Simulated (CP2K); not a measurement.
# One shape, several levels: C2H7BClP (SMILES C=C[B@@H-]([P@@H3+])Cl)

Wanted: a comparison of 3 runs (PM3, GFN2-xTB, PM6) of C2H7BClP. 

The results are computed with CP2K 2026.2.

5 further runs of the same task are left out: 2 that didn't finish, 3 set aside as unsound or not needed.

### Step 1. The system as given

C2H7BClP has 12 atoms, charge 0, and is taken as a singlet. As SMILES, `C=C[B@@H-]([P@@H3+])Cl`. Geometry: relaxed at GFN2-xTB. This is one conformer, not always the lowest.

Bond lengths: C1–C2 1.324 Å, C2–B3 1.583 Å, B3–P4 1.940 Å, B3–Cl5 1.889 Å, C1–H6 1.079 Å, C1–H7 1.087 Å, C2–H8 1.084 Å, B3–H9 1.183 Å, P4–H10 1.376 Å, P4–H11 1.399 Å, P4–H12 1.373 Å. Some angles: C1–C2–B3 125.2°, C2–B3–P4 111.9°, C2–B3–Cl5 112.5°, P4–B3–Cl5 88.3°, C1–C2–H8 117.5°, B3–C2–H8 117.3°, C2–C1–H6 123.4°, C2–C1–H7 121.1°, C2–B3–H9 117.9°, P4–B3–H9 111.9°.

### Step 2. Energy and gradient at PM3 (run 1)

File molecule.xyz:

```xyz
12

C     -0.604550    -0.218210     1.724270
C     -0.491490     0.880150     0.993710
B      0.210560     0.965770    -0.422880
P      0.688180    -0.788390    -1.099470
Cl    -1.031630     1.112670    -1.838590
H     -1.090910    -0.243280     2.686940
H     -0.191860    -1.163830     1.383120
H     -0.919130     1.792910     1.393380
H      1.089070     1.746570    -0.560030
H      1.099440    -0.745370    -2.411530
H      1.630150    -1.706850    -0.624580
H     -0.387840    -1.632150    -1.224340
```

File job.py:

```python
import numpy as np
from ase.io import read
from ase.calculators.cp2k import CP2K

atoms = read("molecule.xyz")
atoms.set_cell([10.7, 11.5, 13.1])
atoms.center()
template = """
&FORCE_EVAL
  METHOD QUICKSTEP
  &DFT
    CHARGE 0
    MULTIPLICITY 1
    &QS
      METHOD PM3
      EPS_DEFAULT 1.0E-10
      &SE
        &COULOMB
          CUTOFF [angstrom] 50
          RC_RANGE [angstrom] 0
        &END COULOMB
        &EXCHANGE
          CUTOFF [angstrom] 50
          RC_RANGE [angstrom] 0
        &END EXCHANGE
      &END SE
    &END QS
    &POISSON
      PERIODIC NONE
      POISSON_SOLVER ANALYTIC
    &END POISSON
    &SCF
      SCF_GUESS ATOMIC
      EPS_SCF 1.0E-06
      MAX_SCF 80
      ADDED_MOS 8
      &DIAGONALIZATION
        ALGORITHM STANDARD
      &END DIAGONALIZATION
      &MIXING
        METHOD DIRECT_P_MIXING
        ALPHA 0.4
      &END MIXING
    &END SCF
    &PRINT
      &MOMENTS
        PERIODIC F
        REFERENCE COM
        MAX_MOMENT 1
      &END MOMENTS
      &MO ON
        ENERGIES T
        OCCUPATION_NUMBERS T
        NDIGITS 6
        &EACH
          QS_SCF 0
        &END EACH
        ADD_LAST NUMERIC
      &END MO
      &HIRSHFELD OFF
      &END HIRSHFELD
    &END PRINT
  &END DFT
  # atoms, cell and kinds
  &SUBSYS
  &END SUBSYS
&END FORCE_EVAL
"""
cp2k = CP2K(command="cp2k.psmp -s", label="gas", inp=template, basis_set=None, basis_set_file=None, potential_file=None, pseudo_potential=None, xc=None, cutoff=None, max_scf=None, charge=None, uks=False,
            force_eval_method=None, print_level="LOW", poisson_solver=None, stress_tensor=False)
atoms.calc = cp2k
print("E / eV:", round(atoms.get_potential_energy(), 6))
forces = atoms.get_forces()
print(np.array2string(forces, precision=5, suppress_small=True))
print("largest force / (eV/A): %.4f" % np.linalg.norm(forces, axis=1).max())
```

On the command line:

```
$ OMP_NUM_THREADS=1 python job.py
```

The program printed:

```text
E / eV: -841.516168
[[ 0.28207  0.04582 -0.40737]
 [ 0.38576  0.11897 -0.38932]
 [-1.6327  -2.01142 -1.24085]
 [-0.05921 -0.29774 -0.86937]
 [ 1.10522  0.01848  1.43835]
 [-0.11187 -0.08904  0.18668]
 [-0.02422 -0.12654  0.10759]
 [-0.02044  0.37599 -0.21245]
 [ 0.29141  0.12966  0.20935]
 [-0.22275  0.10678  1.00465]
 [-0.72169  1.03275 -0.08288]
 [ 0.72843  0.69628  0.25562]]
largest force / (eV/A): 2.8725
```

gas.out:

```text
CP2K| version string:                                       CP2K version 2026.2
 CP2K| Input file name                                                   gas.inp

[... 16 lines left out ...]
 *** WARNING in qs_kind_types.F:2264 :: Information provided in the input ***
[... 8 lines left out ...]
 *** WARNING in qs_kind_types.F:2264 :: Information provided in the input ***
[... 88 lines left out ...]
  *** SCF run converged in    27 steps ***
[... 23 lines left out ...]
 SE_DIPOLE| Dipole type                                             non-periodic
[... 2 lines left out ...]
 SE_DIPOLE| Derivative [a.u.]       0.00000000       0.00000000       0.00000000
[... 27 lines left out ...]
 -------------------------------------------------------------------------------
```

Run time: 0.9 s. Hardware: 1 thread of Arm Neoverse V1, shared host.

### Step 3. Energy and forces at GFN2-xTB (run 2)

File molecule.inp:

```
&global
    project_name molecule
    run_type ENERGY_FORCE
    print_level LOW
&end global

&force_eval
    method QUICKSTEP
    &dft
        charge 0
        multiplicity 1
        # Quickstep
        &qs
            method XTB
            eps_default 1.0E-08
            &xtb
                gfn_type TBLITE
                &tblite
                    method GFN2
                &end tblite
                check_atomic_charges F
            &end xtb
        &end qs
        # isolated system
        &poisson
            periodic NONE
            poisson_solver ANALYTIC
        &end poisson
        # self-consistent field
        &scf
            scf_guess ATOMIC
            eps_scf 1.0E-07
            max_scf 150
            added_mos 8
            level_shift 0.1
            &diagonalization
                algorithm STANDARD
            &end diagonalization
            &mixing
                method DIRECT_P_MIXING
                alpha 0.4
            &end mixing
            &smear ON
                method FERMI_DIRAC
                electronic_temperature [K] 300
            &end smear
        &end scf
        &print
            &moments
                periodic F
                reference COM
                max_moment 1
            &end moments
            &mo ON
                energies T
                occupation_numbers T
                ndigits 6
                &each
                    qs_scf 0
                &end each
                add_last NUMERIC
            &end mo
            &hirshfeld OFF
            &end hirshfeld
        &end print
    &end dft
    &subsys
        &cell
            abc [angstrom] 18.7 19.5 21.1
            periodic NONE
        &end cell
        &coord
            C     -0.604550    -0.218210     1.724270
            C     -0.491490     0.880150     0.993710
            B      0.210560     0.965770    -0.422880
            P      0.688180    -0.788390    -1.099470
            Cl    -1.031630     1.112670    -1.838590
            H     -1.090910    -0.243280     2.686940
            H     -0.191860    -1.163830     1.383120
            H     -0.919130     1.792910     1.393380
            H      1.089070     1.746570    -0.560030
            H      1.099440    -0.745370    -2.411530
            H      1.630150    -1.706850    -0.624580
            H     -0.387840    -1.632150    -1.224340
        &end coord
        &topology
            &center_coordinates
            &end center_coordinates
        &end topology
    &end subsys
    &print
        &forces ON
        &end forces
    &end print
&end force_eval
```

On the command line:

```
$ OMP_NUM_THREADS=1 cp2k.psmp molecule.inp > molecule.out
```

The program printed:

```text
CP2K| version string:                                       CP2K version 2026.2
[...]
 GLOBAL| Method name                                                        CP2K
[...]
 GLOBAL| Run type                                                   ENERGY_FORCE
[...]
                             - Atoms:                                         12
[...]
                             - Spherical basis functions:                     37
[...]
 Number of electrons:                                                         30
[...]
  *** SCF run converged in    34 steps ***
[...]
  Fermi energy:                                                -0.24503346681051
[...]
 TB_DIPOLE| Moment [Debye]          2.35630841      -2.81473465       0.63016899
 TB_DIPOLE| Derivative [a.u.]       0.00000000       0.00000000       0.00000000
[...]
 ENERGY| Total FORCE_EVAL ( QS ) energy [hartree]            -16.134930389519099
 FORCES| Atomic forces [hartree/bohr]
 FORCES|   Atom     x               y               z               |f|
 FORCES|      1  1.70915848E-04 -3.55178984E-05  1.24828402E-04   2.14606333E-04
 FORCES|      2 -7.81303189E-05 -3.68828092E-05  2.29797578E-05   8.94022238E-05
 FORCES|      3 -1.36517864E-04  7.91093709E-05 -2.05212757E-04   2.58858447E-04
 FORCES|      4  5.59010176E-05  1.68627512E-04 -8.32002038E-05   1.96169405E-04
 FORCES|      5  1.03471169E-04 -5.58705729E-05  1.56580515E-04   1.95819461E-04
 FORCES|      6  5.27305149E-06 -2.09069125E-05 -9.45479877E-05   9.69753888E-05
 FORCES|      7 -1.16272920E-04  2.72905957E-05 -5.45230275E-07   1.19433939E-04
 FORCES|      8 -2.06467303E-05  7.71368799E-05  1.87835353E-05   8.20317433E-05
 FORCES|      9  4.44299253E-06 -4.31158635E-05  7.71154046E-06   4.40248307E-05
 FORCES|     10  2.25239681E-05 -4.91108438E-06  1.19106820E-05   2.59482608E-05
 FORCES|     11  4.78496317E-05 -1.23325252E-04  4.46315016E-05   1.39609011E-04
 FORCES|     12 -5.88098448E-05 -3.16339654E-05 -3.91975521E-06   6.68929749E-05
 FORCES| Sum     5.50029315E-17 -2.84467545E-17 -2.88045412E-16
[...]
```

Run time: 0.34 s. Hardware: 1 thread of Arm Neoverse V1, shared host.

### Step 4. Energy and gradient at PM6 (run 3)

File calc.inp:

```
&FORCE_EVAL
  METHOD Quickstep
  &DFT
    &QS
      METHOD PM6
      EPS_DEFAULT 1.0E-10
      &SE
        &COULOMB
          CUTOFF [angstrom] 50
          RC_RANGE [angstrom] 0
        &END
        &EXCHANGE
          CUTOFF [angstrom] 50
          RC_RANGE [angstrom] 0
        &END
      &END
    &END
    &POISSON
      PERIODIC NONE
      POISSON_SOLVER ANALYTIC
    &END
    &SCF
      SCF_GUESS ATOMIC
      EPS_SCF 1.0E-07
      MAX_SCF 150
      ADDED_MOS 8
      &DIAGONALIZATION
        ALGORITHM STANDARD
      &END
      &MIXING
        METHOD DIRECT_P_MIXING
        ALPHA 0.4
      &END
    &END
    &PRINT
      &MOMENTS
        PERIODIC F
        REFERENCE COM
        MAX_MOMENT 1
      &END
      &MO ON
        ENERGIES T
        OCCUPATION_NUMBERS T
        NDIGITS 6
        &EACH
          QS_SCF 0
        &END
        ADD_LAST NUMERIC
      &END
      &HIRSHFELD OFF
      &END
    &END
  &END
  &SUBSYS
    &CELL
      ABC 10.7 11.5 13.1
      PERIODIC NONE
    &END
    &COORD
      C     -0.604550    -0.218210     1.724270
      C     -0.491490     0.880150     0.993710
      B      0.210560     0.965770    -0.422880
      P      0.688180    -0.788390    -1.099470
      Cl    -1.031630     1.112670    -1.838590
      H     -1.090910    -0.243280     2.686940
      H     -0.191860    -1.163830     1.383120
      H     -0.919130     1.792910     1.393380
      H      1.089070     1.746570    -0.560030
      H      1.099440    -0.745370    -2.411530
      H      1.630150    -1.706850    -0.624580
      H     -0.387840    -1.632150    -1.224340
    &END
    &TOPOLOGY
      &CENTER_COORDINATES
      &END
    &END
  &END
  &PRINT
    &FORCES ON
    &END
  &END
&END

&GLOBAL
  PROJECT_NAME calc
  RUN_TYPE ENERGY_FORCE
  PRINT_LEVEL MEDIUM
&END
```

On the command line:

```
$ OMP_NUM_THREADS=1 cp2k.psmp -i calc.inp -o calc.out
```

The program printed:

```text
CP2K| version string:                                       CP2K version 2026.2
[...]
 GLOBAL| Method name                                                        CP2K
[...]
 GLOBAL| Run type                                                   ENERGY_FORCE
[...]
                             - Atoms:                                         12
[...]
                             - Spherical basis functions:                     37
[...]
 Number of electrons:                                                         30
[...]
     1 P_Mix/Diag. 0.40E+00    0.0     0.83606746       -22.0086642222 -2.20E+01
[...]
    19 DIIS/Diag.  0.38E-07    0.0     0.00000004       -29.0975441929 -1.07E-13
  *** SCF run converged in    19 steps ***
  Core-core repulsion energy [eV]:                           2020.00741888793755
  Core Hamiltonian energy [eV]:                             -1242.10150642869007
  Two-electron integral energy [eV]:                        -3139.38071355030070
  Electronic energy [eV]:                                   -2811.79186320383997
  Total energy [eV]:                                         -791.78444431590276
  Atomic reference energy [eV]:                               792.30099489227223
  Heat of formation [kcal/mol]:                                11.91194021774398
[...]
 ENERGY| Total FORCE_EVAL ( QS ) energy [hartree]            -29.097544192892222
 FORCES| Atomic forces [hartree/bohr]
 FORCES|   Atom     x               y               z               |f|
 FORCES|      1  6.78528015E-03 -1.10591289E-02 -4.43077489E-03   1.37104386E-02
 FORCES|      2 -2.20613076E-03  5.27658704E-03 -5.32671169E-03   7.81557682E-03
 FORCES|      3 -2.38131995E-02  4.01568327E-02  2.07587674E-02   5.10936993E-02
 FORCES|      4  2.38466987E-02 -2.97171312E-02  3.92126042E-04   3.81041558E-02
 FORCES|      5 -5.08326467E-03  1.15660366E-02  5.80029051E-03   1.39016601E-02
 FORCES|      6  9.76586067E-04 -2.64449635E-03  1.15105088E-04   2.82140576E-03
 FORCES|      7 -5.39689600E-03 -8.03685444E-04  1.08588284E-02   1.21526356E-02
 FORCES|      8  1.29608345E-03  8.25551136E-03 -7.14470144E-03   1.09945468E-02
 FORCES|      9  6.03277449E-03  7.02896139E-03  1.46304699E-03   9.37769549E-03
 FORCES|     10  1.57454192E-02  1.07601363E-02 -4.59937180E-02   4.97907708E-02
 FORCES|     11  2.59362549E-02 -1.29465573E-02  2.27547383E-02   3.68521475E-02
 FORCES|     12 -4.41196060E-02 -2.58730662E-02  7.53003223E-04   5.11519521E-02
 FORCES| Sum    -1.11022302E-16  7.07767178E-16 -8.70831185E-16
[...]
```

Run time: 0.28 s. Hardware: 1 thread of Arm Neoverse V1, shared host.

### Step 5. All runs side by side

```tsv
run	level	SCF convergence threshold	iteration cap	energy (Eh)	dipole moment (D)	HOMO energy (eV)	LUMO energy (eV)	wall time
1	PM3	1e-06	80	-30.925151	5.45	-9.67	-0.08	0.9 s
2	GFN2-xTB	1e-07	150	-16.134930	3.72	-10.56	-5.77	0.34 s
3	PM6	1e-07	150	-29.097544	6.07	-9.82	0.59	0.28 s
```

### Step 6. What came out

```
                                        quantity          value
                             run 3: total energy   -29.09754 Eh
                            run 3: dipole moment         6.07 D
                              run 3: HOMO energy       -9.82 eV
                              run 3: LUMO energy        0.59 eV
                            run 3: HOMO–LUMO gap       10.41 eV
run 3: heat of formation at this unrelaxed shape  11.9 kcal/mol
                 run 3: largest force on an atom     2.630 eV/Å
```

In words: The dipole moment (its size) runs from 3.72 D (GFN2-xTB) to 6.07 D (PM6). Some of these are taken from atomic charges alone. The HOMO–LUMO gap runs from 4.80 eV (GFN2-xTB) to 10.41 eV (PM6). Force-field and semi-empirical energies have zeros of their own, so their totals don't compare. All runs together took 1.5 s, the longest 0.9 s.
